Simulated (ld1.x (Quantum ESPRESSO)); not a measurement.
# Nickel: generating and testing a TM potential

Do these settings give a usable potential? It is generated, then checked for transferability, scattering, ghosts and hardness.

The numbers are computed with ld1.x (Quantum ESPRESSO) 7.5 (PBE, scalar-relativistic, spin-unpolarised reference atom).

## (1) Settings

The settings as typed:

```json
{
 "element": "nickel (Ni, Z = 28)",
 "type": "norm-conserving Troullier–Martins (Kleinman–Bylander form)",
 "frozen core": "[Ar]",
 "valence charge": "10",
 "reference configuration": "3d8 4s2 4p0",
 "partial waves": "4s (bound): rc 2.05 bohr; 3d (bound): rc 0.80 bohr; 4p (bound, empty): rc 2.55 bohr",
 "local potential": "the p channel",
 "core correction": "not asked for"
}
```

The nodes and maxima of the atom's own shells, from an earlier all-electron run, set the scale for the radii.

All-electron outer shells of the reference configuration (PBE, scalar-relativistic, ld1.x):

| shell | level (eV) | outermost node (bohr) | outermost maximum (bohr) |
| --- | --- | --- | --- |
| 3s | -111.06 | 0.30 | 0.64 |
| 3p | -71.39 | 0.27 | 0.65 |
| 3d | -8.87 | – | 0.63 |
| 4s | -5.64 | 0.92 | 2.24 |
| 4p | -1.22 | 1.00 | 3.17 |

## (2) Generating the potential

File Ni.in:

```
 &input
   title='Ni', zed=28., rel=1, dft='PBE', iswitch=3,
   config='[Ar] 3d8 4s2 4p0',
   nld=3, rlderiv=2.75, eminld=-3.0, emaxld=5.0, deld=0.02
 /
 &inputp
   pseudotype=2, tm=.true., lloc=1,
   nlcc=.false.,
   file_pseudopw='Ni.UPF', file_wfcaegen='ae.wfc', file_wfcncgen='nc.wfc', file_beta='beta', file_chi='chi'
 /
3
4S  1  0   2.00   0.00  2.05  2.05  0.0
3D  3  2   8.00   0.00  0.80  0.80  0.0
4P  2  1   0.00   0.00  2.55  2.55  0.0
 &test
   configts(1)='3d8 4s2 4p0'
 /
```

On the command line:

```bash
$ ld1.x < Ni.in > Ni.out
```

The output, Ni.out (without the banner and most projector matrices):

```text
     Program LD1 v.7.5
     --------------------------- All-electron run ----------------------------

     Ni
     scalar relativistic calculation

     atomic number is 28.00
     dft =PBE   lsd =0 sic =0 latt =0  beta=0.20 tr2=1.0E-14
     Exchange-correlation= PBE
                           (   1   4   3   4   0   0   0)
     mesh =1195 r(mesh) =  98.77016 a.u. xmin = -7.00 dx = 0.01250
     1 Ry =  13.60569312 eV, c = 137.03599908

     n l     nl                  e(Ry)          e(Ha)          e(eV)
     1 0     1S 1( 2.00)      -603.5861      -301.7930     -8212.2067
     2 0     2S 1( 2.00)       -72.1633       -36.0817      -981.8319
     2 1     2P 1( 6.00)       -62.0831       -31.0415      -844.6830
     3 0     3S 1( 2.00)        -8.1627        -4.0813      -111.0590
     3 1     3P 1( 6.00)        -5.2469        -2.6235       -71.3877
     3 2     3D 1( 8.00)        -0.6522        -0.3261        -8.8739
     4 0     4S 1( 2.00)        -0.4147        -0.2074        -5.6426
     4 1     4P 1( 0.00)        -0.0900        -0.0450        -1.2251

     final scf error:  5.8E-15 reached in  36 iterations

     Etot =   -3041.077413 Ry,   -1520.538706 Ha,  -41375.966038 eV

     Ekin =    3083.311555 Ry,    1541.655777 Ha,   41950.590818 eV
     Encl =   -7298.922555 Ry,   -3649.461277 Ha,  -99306.900411 eV
     Eh   =    1300.991314 Ry,     650.495657 Ha,   17700.888570 eV
     Exc  =    -126.457726 Ry,     -63.228863 Ha,   -1720.545015 eV

     normalization and overlap integrals

     s(1S/1S) =  1.000000  <r> =   0.0541  <r2> =    0.0039  r(max) =   0.0353
     s(2S/2S) =  1.000000  <r> =   0.2449  <r2> =    0.0708  r(max) =   0.2055
     s(2P/2P) =  1.000000  <r> =   0.2153  <r2> =    0.0569  r(max) =   0.1641
     s(3S/3S) =  1.000000  <r> =   0.7400  <r2> =    0.6327  r(max) =   0.6410
     s(3P/3P) =  1.000000  <r> =   0.7785  <r2> =    0.7159  r(max) =   0.6491
     s(3D/3D) =  1.000000  <r> =   1.0109  <r2> =    1.3884  r(max) =   0.6331
     s(4S/4S) =  1.000000  <r> =   2.8073  <r2> =    9.2343  r(max) =   2.2374
     s(4P/4P) =  1.000000  <r> =   4.3854  <r2> =   23.4935  r(max) =   3.1750

     ------------------------ End of All-electron run ------------------------

     --------------------- Generating NC pseudopotential ---------------------

      Generating local pot.: lloc=1, matching radius rcloc =   2.5500

      Wfc   4S  rcut= 2.050  Using Troullier-Martins method

      Wfc   3D  rcut= 0.793  Using Troullier-Martins method

     ------------------- End of pseudopotential generation -------------------

     [... the all-electron block is printed once more ...]


     Computing logarithmic derivative in   2.74990
     Computing logarithmic derivative in   2.74990
     Computing the partial wave expansion
     R is outside the sphere for l=    0 j= 0.00
       no projector for channel:   1
     R is outside the sphere for l=    2 j= 0.00

     ---------------------- Testing the pseudopotential ----------------------

     Ni
     scalar relativistic calculation

     atomic number is 28.00   valence charge is 10.00
     dft =PBE   lsd =0 sic =0 latt =0  beta=0.20 tr2=1.0E-14
     mesh =1195 r(mesh) =  98.77016 xmin = -7.00 dx = 0.01250

     n l     nl             e AE (Ry)        e PS (Ry)    De AE-PS (Ry)
     3 2     3D   1( 8.00)       -0.65222       -0.65215       -0.00007
     1 0     4S   1( 2.00)       -0.41473       -0.41473        0.00000
     2 1     4P   1( 0.00)       -0.09004       -0.09004       -0.00000

     eps = 4.7E-15  iter = 13

     Etot =   -3041.077413 Ry,   -1520.538706 Ha,  -41375.966038 eV
     Etotps =   -76.308900 Ry,     -38.154450 Ha,   -1038.235476 eV

     Ekin =     135.838648 Ry,      67.919324 Ha,    1848.178963 eV
     Encl =    -136.080688 Ry,     -68.040344 Ha,   -1851.472080 eV
     Ehrt =      74.024578 Ry,      37.012289 Ha,    1007.155687 eV
     Ecxc =     -12.680428 Ry,      -6.340214 Ha,    -172.526016 eV
     Epseu=    -137.411010 Ry,     -68.705505 Ha,   -1869.572029 eV

     ---------------------- End of pseudopotential test ----------------------
```

Run time: 1.6 s. Hardware: 1 thread of Neoverse-V1, shared host. This counts the later configuration tests of the new file too.

Partial waves on a coarse radial grid (AE all-electron, PS pseudo):

```csv
r (bohr),4p AE,4p PS
0.128,0.0971,0.0019
0.255,0.0104,0.0075
0.382,-0.1048,0.0168
0.510,-0.1609,0.0300
0.638,-0.1573,0.0470
0.765,-0.1164,0.0677
0.893,-0.0566,0.0922
1.020,0.0090,0.1200
1.148,0.0747,0.1513
1.275,0.1361,0.1849
1.402,0.1921,0.2204
1.530,0.2425,0.2569
1.658,0.2869,0.2931
1.785,0.3254,0.3273
1.912,0.3586,0.3589
2.040,0.3872,0.3871
2.168,0.4114,0.4113
2.295,0.4313,0.4313
2.422,0.4476,0.4476
2.550,0.4607,0.4607
2.678,0.4707,0.4707
2.805,0.4780,0.4780
2.932,0.4828,0.4828
3.060,0.4856,0.4856
3.188,0.4864,0.4864
3.315,0.4855,0.4855
```

## (3) Configuration tests

File Ni.test.in:

```
 &input
   title='Ni', zed=28., rel=1, dft='PBE', iswitch=2,
   config='[Ar] 3d8 4s2 4p0'
 /
 &test
   file_pseudo='Ni.UPF', nconf=8,
   configts(1)='3d8 4s2 4p0',
   configts(2)='3d8 4s1 4p0',
   configts(3)='3d8 4s0 4p0',
   configts(4)='3d7 4s0 4p0',
   configts(5)='3d9 4s1 4p0',
   configts(6)='3d9 4s0 4p0',
   configts(7)='3d8 4s1.5 4p0',
   configts(8)='3d6 4s0 4p0'
 /
```

On the command line:

```bash
$ ld1.x < Ni.test.in > Ni.test.out
```

Ni.test.out, the pseudopotential blocks, each with the warnings that came before it:

```text
     ---------------------- Testing the pseudopotential ----------------------

     Ni
     scalar relativistic calculation

     atomic number is 28.00   valence charge is 10.00
     dft =PBE   lsd =0 sic =0 latt =0  beta=0.20 tr2=1.0E-14
     mesh =1195 r(mesh) =  98.77016 xmin = -7.00 dx = 0.01250

     n l     nl             e AE (Ry)        e PS (Ry)    De AE-PS (Ry)
     3 2     3D   1( 8.00)       -0.65222       -0.65215       -0.00007
     1 0     4S   1( 2.00)       -0.41473       -0.41473        0.00000
     2 1     4P   1( 0.00)       -0.09004       -0.09004       -0.00000

     eps = 3.9E-15  iter = 16

     Etot =   -3041.077413 Ry,   -1520.538706 Ha,  -41375.966038 eV
     Etotps =   -76.308900 Ry,     -38.154450 Ha,   -1038.235483 eV

     Ekin =     135.838648 Ry,      67.919324 Ha,    1848.178954 eV
     Encl =    -136.080688 Ry,     -68.040344 Ha,   -1851.472082 eV
     Ehrt =      74.024578 Ry,      37.012289 Ha,    1007.155688 eV
     Ecxc =     -12.680428 Ry,      -6.340214 Ha,    -172.526016 eV
     Epseu=    -137.411009 Ry,     -68.705505 Ha,   -1869.572027 eV

     ---------------------- End of pseudopotential test ----------------------

     ---------------------- Testing the pseudopotential ----------------------

     Ni
     [...]
     n l     nl             e AE (Ry)        e PS (Ry)    De AE-PS (Ry)
     3 2     3D   1( 8.00)       -1.31740       -1.31526       -0.00214
     1 0     4S   1( 1.00)       -0.96899       -0.96915        0.00016
     2 1     4P   1( 0.00)       -0.55731       -0.55803        0.00073

     eps = 2.4E-15  iter = 26

     Etot =   -3040.392221 Ry,   -1520.196111 Ha,  -41366.643535 eV
     Etotps =   -75.623234 Ry,     -37.811617 Ha,   -1028.906516 eV
     dEtot_ae =       0.685191 Ry
     dEtot_ps =       0.685666 Ry,   Delta E=      -0.000475 Ry

     [...]
     ---------------------- End of pseudopotential test ----------------------

     ---------------------- Testing the pseudopotential ----------------------

     Ni
     [...]
     n l     nl             e AE (Ry)        e PS (Ry)    De AE-PS (Ry)
     3 2     3D   1( 8.00)       -2.08483       -2.06942       -0.01542  !
     1 0     4S   1( 0.00)       -1.59120       -1.58143       -0.00977  !
     2 1     4P   1( 0.00)       -1.10409       -1.10046       -0.00363

     eps = 3.3E-15  iter =  7

     Etot =   -3039.116953 Ry,   -1519.558476 Ha,  -41349.292622 eV
     Etotps =   -74.351315 Ry,     -37.175657 Ha,   -1011.601173 eV
     dEtot_ae =       1.960460 Ry
     dEtot_ps =       1.957586 Ry,   Delta E=       0.002874 Ry

     [...]
     ---------------------- End of pseudopotential test ----------------------

     Warning: n=3, l=2 expected 0 nodes, found 1
     ---------------------- Testing the pseudopotential ----------------------

     Ni
     [...]
     n l     nl             e AE (Ry)        e PS (Ry)    De AE-PS (Ry)
     3 2     3D   1( 7.00)       -3.45909       -3.52862        0.06954  !
     1 0     4S   1( 0.00)       -2.46040       -2.41751       -0.04289  !
     2 1     4P   1( 0.00)       -1.87049       -1.85869       -0.01180  !

     eps = 5.9E-15  iter =  7

     Etot =   -3036.363194 Ry,   -1518.181597 Ha,  -41311.825830 eV
     Etotps =   -71.574019 Ry,     -35.787009 Ha,    -973.814133 eV
     dEtot_ae =       4.714218 Ry
     dEtot_ps =       4.734882 Ry,   Delta E=      -0.020664 Ry

     [...]
     ---------------------- End of pseudopotential test ----------------------

     ---------------------- Testing the pseudopotential ----------------------

     Ni
     [...]
     n l     nl             e AE (Ry)        e PS (Ry)    De AE-PS (Ry)
     3 2     3D   1( 9.00)       -0.34135       -0.30986       -0.03149  !
     1 0     4S   1( 1.00)       -0.33017       -0.33700        0.00683  !
     2 1     4P   1( 0.00)       -0.05529       -0.05912        0.00382

     eps = 4.3E-15  iter = 22

     Etot =   -3041.194656 Ry,   -1520.597328 Ha,  -41377.561212 eV
     Etotps =   -76.402323 Ry,     -38.201162 Ha,   -1039.506564 eV
     dEtot_ae =      -0.117243 Ry
     dEtot_ps =      -0.093423 Ry,   Delta E=      -0.023820 Ry

     [...]
     ---------------------- End of pseudopotential test ----------------------

     ---------------------- Testing the pseudopotential ----------------------

     Ni
     [...]
     n l     nl             e AE (Ry)        e PS (Ry)    De AE-PS (Ry)
     3 2     3D   1( 9.00)       -0.95276       -0.90939       -0.04337  !
     1 0     4S   1( 0.00)       -0.84752       -0.85609        0.00857  !
     2 1     4P   1( 0.00)       -0.47532       -0.48331        0.00799  !

     eps = 3.8E-15  iter =  9

     Etot =   -3040.613026 Ry,   -1520.306513 Ha,  -41369.647736 eV
     Etotps =   -75.812559 Ry,     -37.906279 Ha,   -1031.482412 eV
     dEtot_ae =       0.464387 Ry
     dEtot_ps =       0.496342 Ry,   Delta E=      -0.031955 Ry

     [...]
     ---------------------- End of pseudopotential test ----------------------

     ---------------------- Testing the pseudopotential ----------------------

     Ni
     [...]
     n l     nl             e AE (Ry)        e PS (Ry)    De AE-PS (Ry)
     3 2     3D   1( 8.00)       -0.97032       -0.96986       -0.00046
     1 0     4S   1( 1.50)       -0.68198       -0.68255        0.00056
     2 1     4P   1( 0.00)       -0.31049       -0.31094        0.00045

     eps = 7.8E-16  iter = 36

     Etot =   -3040.804182 Ry,   -1520.402091 Ha,  -41372.248545 eV
     Etotps =   -76.035484 Ry,     -38.017742 Ha,   -1034.515468 eV
     dEtot_ae =       0.273231 Ry
     dEtot_ps =       0.273416 Ry,   Delta E=      -0.000185 Ry

     [...]
     ---------------------- End of pseudopotential test ----------------------

     Warning: n=1, l=0 expected 0 nodes, found 1
     ---------------------- Testing the pseudopotential ----------------------

     Ni
     [...]
     n l     nl             e AE (Ry)        e PS (Ry)    De AE-PS (Ry)
     3 2     3D   1( 6.00)       -5.03277       -5.21496        0.18219  !
     1 0     4S   1( 0.00)       -3.43415       -3.43415        0.00000
     2 1     4P   1( 0.00)       -2.75178       -2.74082       -0.01096  !

     eps = 8.8E-15  iter =  8

     Etot =   -3032.132874 Ry,   -1516.066437 Ha,  -41254.269391 eV
     Etotps =   -67.218516 Ry,     -33.609258 Ha,    -914.554495 eV
     dEtot_ae =       8.944539 Ry
     dEtot_ps =       9.090385 Ry,   Delta E=      -0.145846 Ry

     [...]
     ---------------------- End of pseudopotential test ----------------------
```

Energies count from the reference configuration 3d8 4s2 4p0; the error is all-electron less pseudo. A star marks tests that logged a warning.

```csv
valence configuration,charge,ΔE all-electron (eV),error AE − PS (meV)
3d8 4s1 4p0,+1,9.322,-6.5
3d8 4s0 4p0,+2,26.673,+39
3d7 4s0 4p0 *,+3,64.140,-281
3d9 4s1 4p0,0,-1.595,-324
3d9 4s0 4p0,+1,6.318,-435
3d8 4s1.5 4p0,+0.5,3.717,-2.5
3d6 4s0 4p0 *,+4,121.697,-1984
```

## (4) Logarithmic derivatives

Taken from the files of the generation run. The phase is arctan(r·u′/u) with u = r·R, unwrapped, with energies in Ry. A pole is an energy at which the radial function vanishes at the test radius. The pseudo phase is shifted by a multiple of π to meet the all-electron one at the reference energy. Levels narrower than the energy grid can be missing from the poles. The last column is the largest difference on the grid between −1 and +1 Ry.

| channel | radius (bohr) | reference (Ry) | poles AE | poles PS | window around the reference with phases within 0.05 rad (Ry) | largest difference near zero (rad) |
| --- | --- | --- | --- | --- | --- | --- |
| s | 2.75 | -0.41 | 0.87 | 1.00 | below 1.9 | 0.020 |
| p | 2.75 | -0.09 | 1.82 | 1.75 | below 3.1 | 0.006 |
| d | 2.75 | -0.65 | -0.58, 3.56 | -0.58, 4.69 | below 0.4 | 0.150 |

Phases (rad) along the scan:

```csv
E (Ry),d AE,d PS,p AE,p PS
-3.00,1.368,1.369,1.345,1.344
-2.52,1.350,1.351,1.321,1.320
-2.04,1.326,1.329,1.288,1.286
-1.56,1.290,1.294,1.237,1.236
-1.08,1.211,1.218,1.150,1.149
-0.60,-1.525,-1.522,0.966,0.965
-0.12,-1.889,-1.871,0.394,0.394
0.36,-2.039,-1.992,-0.823,-0.826
0.84,-2.337,-2.188,-1.306,-1.312
1.32,-3.197,-2.653,-1.476,-1.484
1.80,-4.129,-3.609,-1.567,-1.579
2.28,-4.453,-4.209,-1.632,-1.651
2.76,-4.592,-4.442,-1.692,-1.724
3.24,-4.672,-4.557,-1.760,-1.825
3.72,-4.731,-4.626,-1.859,-2.027
4.20,-4.782,-4.674,-2.052,-2.738
4.68,-4.836,-4.712,-2.620,-4.039
```

## (5) Plane-wave convergence, by spherical Bessel functions

A separate test, outside the generator: the pseudo-atom's Hamiltonian at the reference potential is diagonalised in spherical Bessel functions j_l(qr) that vanish at 20 bohr, with q² up to the cutoff.

All-electron valence levels (Ry): 4s -0.4147, 3d -0.6522, 4p -0.0900. The lowest levels of each channel (Ry) by cutoff; the last column sums, over occupied levels, occupation times the distance from the level at 400 Ry. A positive value at high cutoff is not a bound level.

```csv
cutoff (Ry),s #1,s #2,d #1,p #1,f #1,Σ f·Δε (mRy)
8,-2.7892,-0.4074,0.0627,-0.0893,0.1130,5731.9
15,-3.4858,-0.4120,0.0627,-0.0900,0.1130,5722.7
25,-3.8501,-0.4142,0.0626,-0.0900,0.1130,5718.1
40,-4.0373,-0.4147,0.0626,-0.0900,0.1130,5716.6
55,-4.0689,-0.4147,0.0625,-0.0900,0.1130,5715.7
90,-4.0729,-0.4147,0.0616,-0.0900,0.1130,5708.7
120,-4.0730,-0.4147,-0.0085,-0.0900,0.1130,5147.9
180,-4.0730,-0.4147,-0.5341,-0.0900,0.1130,943.3
260,-4.0730,-0.4147,-0.6474,-0.0900,0.1130,36.4
300,-4.0730,-0.4147,-0.6516,-0.0900,0.1130,2.8
400,-4.0730,-0.4147,-0.6520,-0.0900,0.1130,0.0
```

The sum stays within 10 mRy from 300 Ry and within 1 mRy only somewhere over 300 Ry. The sum leaves out empty levels, which can need more. Ghost test: ghost state, bound below the all-electron valence or empty levels of the same l: s at -55.4 eV.

## (6) Outcome

```
                                                quantity                                                       value
               cutoffs for 10 and 1 mRy, occupied levels                                      300 Ry and over 300 Ry
                                            bound ghosts                                              s at -55.42 eV
                            largest test error (AE − PS)  -1984 meV, for 3d6 4s0 4p0 (one of 2 tests with a warning)
largest phase difference near zero energy, channels read                                                   0.150 rad
```

**Reading.** A bound ghost (s) makes it unfit for use: electrons can fall into a state that the atom doesn't have. By total energies transferability is poor: the largest error is 1984 meV on 121.7 eV, for 3d6 4s0 4p0. That test lies far up in energy; among those under 40 eV, nearer to bonding, the largest error is 435 meV. By its cutoff, 300 Ry for the looser tolerance, it is very hard. The tighter tolerance needs over 300 Ry, and converged work needs a cutoff nearer that. The slowest occupied level is 3d: taken alone it needs 300 Ry to come within 1 mRy, against 25 Ry for 4s. Near zero energy the largest phase difference among the channels read is 0.15 rad, in the d channel. All of this concerns the isolated atom, not yet a solid.
